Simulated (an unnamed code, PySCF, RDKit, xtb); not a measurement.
# C6H7FO: which of the isomers drawn lies lowest?

A sample of isomers of C6H7FO is drawn. Aim: find which of them has the lowest free energy at 298.15 K, then its properties. The sample is small against all isomers, and the most stable one of this formula need not be in it.

The funnel: GFN2-xTB relaxations, single points with a density functional, relaxations at B3LYP/def2-SVP, harmonic vibrations (at GFN2-xTB), and a last energy at a higher level. All values are calculated.

## (1) Drawing up candidates

Isomers were taken from a list of plausible structures; this is a sample, not all of them. That gives 14 candidates.

```
label                    SMILES     spin
 c127            CC1=C(F)CC=CO1  singlet
 c152          C/C=C\C(F)=C/C=O  singlet
 c239            CC1=C(F)C=CCO1  singlet
 c382          C=CC1(C(=O)F)CC1  singlet
 c606            FC/C=C/C1=COC1  singlet
 c612         C[C@@H]1C=COC=C1F  singlet
 c631           C=C/C=C(\F)CC=O  singlet
 c729        O=C1C=CC[C@H](F)C1  singlet
 c887         O[C@@H]1CC=CC=C1F  singlet
 c894           C=C(C=O)C(=C)CF  singlet
 c941         C=CC1=C[C@@H]1OCF  singlet
 c974          C#CC[C@]1(F)CCO1  singlet
 c981  O=C[C@@H]1[C@H](F)C12CC2  singlet
 c998          O=C(/C=C\F)C1CC1  singlet
```

Candidates are built by distance geometry, with a force field where one applies, in up to four conformers (letters a to d).

**Question.** With final energies at CCSD(T)/def2-SVP + MP2/def2-TZVPP - MP2/def2-SVP, which structure will this search put lowest in free energy, and by what margin?

| quantity | value |
| --- | --- |
| lowest structure found | O=C1C=CC[C@H](F)C1, singlet |
| next finalist | C=CC1(C(=O)F)CC1, singlet, 13.8 kcal/mol higher in G |
| share at equilibrium, among the finalists | 100.0 % |
| dipole moment (PBE0/def2-SVPD) | 4.57 D |
| HOMO energy (PBE0/def2-SVPD) | -7.36 eV |
| LUMO energy (PBE0/def2-SVPD) | -1.76 eV |
| HOMO–LUMO gap (PBE0/def2-SVPD) | 5.60 eV |
| lowest excitation (TD-PBE0/def2-SVPD) | 3.67 eV (f = 0.000) |
| strongest of the states computed, same level | 5.89 eV (f = 0.296) |
| lowest triplet excitation, same level, Tamm-Dancoff | 3.15 eV |
| vertical ionisation energy | 9.33 eV |
| vertical electron affinity | -0.12 eV (unbound: the value depends on the basis) |
| vertical triplet less singlet | +3.14 eV |

The search ends on `O=C1C=CC[C@H](F)C1`. Among the finalists first place is clear (13.8 kcal/mol); structures outside the list aren't covered. GFN2-xTB, HF/STO-3G, r2SCAN-D4/def2-SVP, B3LYP/def2-SVP, HF/def2-SVP and MP2/def2-SVP already put its bonding pattern lowest among the structures in one piece. One minimum inside the window was never screened. Lowest found is not proven lowest: the search is finite, and each finalist counts with one conformer. Only 14 drawn patterns were tried, so whole families of isomers are missing, and the result ranks this sample alone.
